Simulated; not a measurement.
# CdHClO: the cost of one run

Program: an electronic-structure code. Level of theory: DFT PBE+D3(BJ), scalar-relativistic, plane waves, PAW. These are calculated values, not measurements.

**1. Starting point**

The structure is hexagonal, space group P6_3mc (No. 186). Conventional cell: a = 3.665 Å, b = 3.665 Å, c = 10.230 Å, α = 90.00°, β = 90.00°, γ = 120.00°. Cd (site symmetry 3m) is surrounded by 3 O at 2.27 Å and 3 Cl at 2.70 Å. H (site symmetry 3m) has 1 O at 0.93 Å as nearest neighbours. Around Cl (site symmetry 3m) lie 3 H at 2.70 Å and 3 Cd at 2.70 Å. Around O (site symmetry 3m) lie 1 H at 0.93 Å.

Structure file:

```
CELL_PARAMETERS angstrom
3.66480 0.00000 0.00000
-1.83240 3.17381 0.00000
0.00000 0.00000 10.23050
ATOMIC_POSITIONS crystal
Cd 0.33333 0.66667 0.00791
Cd 0.66667 0.33333 0.50791
H 0.00000 0.00000 0.18000
H 0.00000 0.00000 0.68000
Cl 0.33333 0.66667 0.34330
Cl 0.66667 0.33333 0.84330
O 0.00000 0.00000 0.08920
O 0.00000 0.00000 0.58920
```

Source of the structure: the Crystallography Open Database.

(A quick probe on a coarse mesh, which set the mesh and smearing, is not shown.)

**3. Coarse relaxation**

Contents of input.yaml:

```yaml
crystal:
  lattice:
    - [3.6648, 0.0, 0.0]
    - [-1.8324, 3.1738098998, 0.0]
    - [0.0, 0.0, 10.2305]
  atoms:
    - { symbol: Cd, position: [0.3333333333, 0.6666666667, 0.00791] }
    - { symbol: Cd, position: [0.6666666667, 0.3333333333, 0.50791] }
    - { symbol: H, position: [0.0, 0.0, 0.18] }
    - { symbol: H, position: [0.0, 0.0, 0.68] }
    - { symbol: Cl, position: [0.3333333333, 0.6666666667, 0.3433] }
    - { symbol: Cl, position: [0.6666666667, 0.3333333333, 0.8433] }
    - { symbol: O, position: [0.0, 0.0, 0.0892] }
    - { symbol: O, position: [0.0, 0.0, 0.5892] }
basis:
  ecutwfc: 420
kpoints:
  mp_grid: { grid: [6, 6, 2] }
hamiltonian:
  xc: pbe
  dispersion: d3bj
scf:
  occupations: { method: gaussian, width: 0.1 }
output:
  forces: true
  stress: true
  eigenvalues: true
relax:
  adjacent_minimum: "off"
  f_tol: 0.05
  max_steps: 70
  cell: { stress_tol: 0.5 }
```

Run with:

```console
dft run input.yaml --threads 2 --pin off --max-ram 5120MiB --backend cpu --events-out ev --progress --plain --runs-dir out
```

What time and memory should one allow on 2 threads of Intel Xeon 6975P-C (Granite Rapids), shared host?

About 10 s, with a peak of 0.43 GiB.
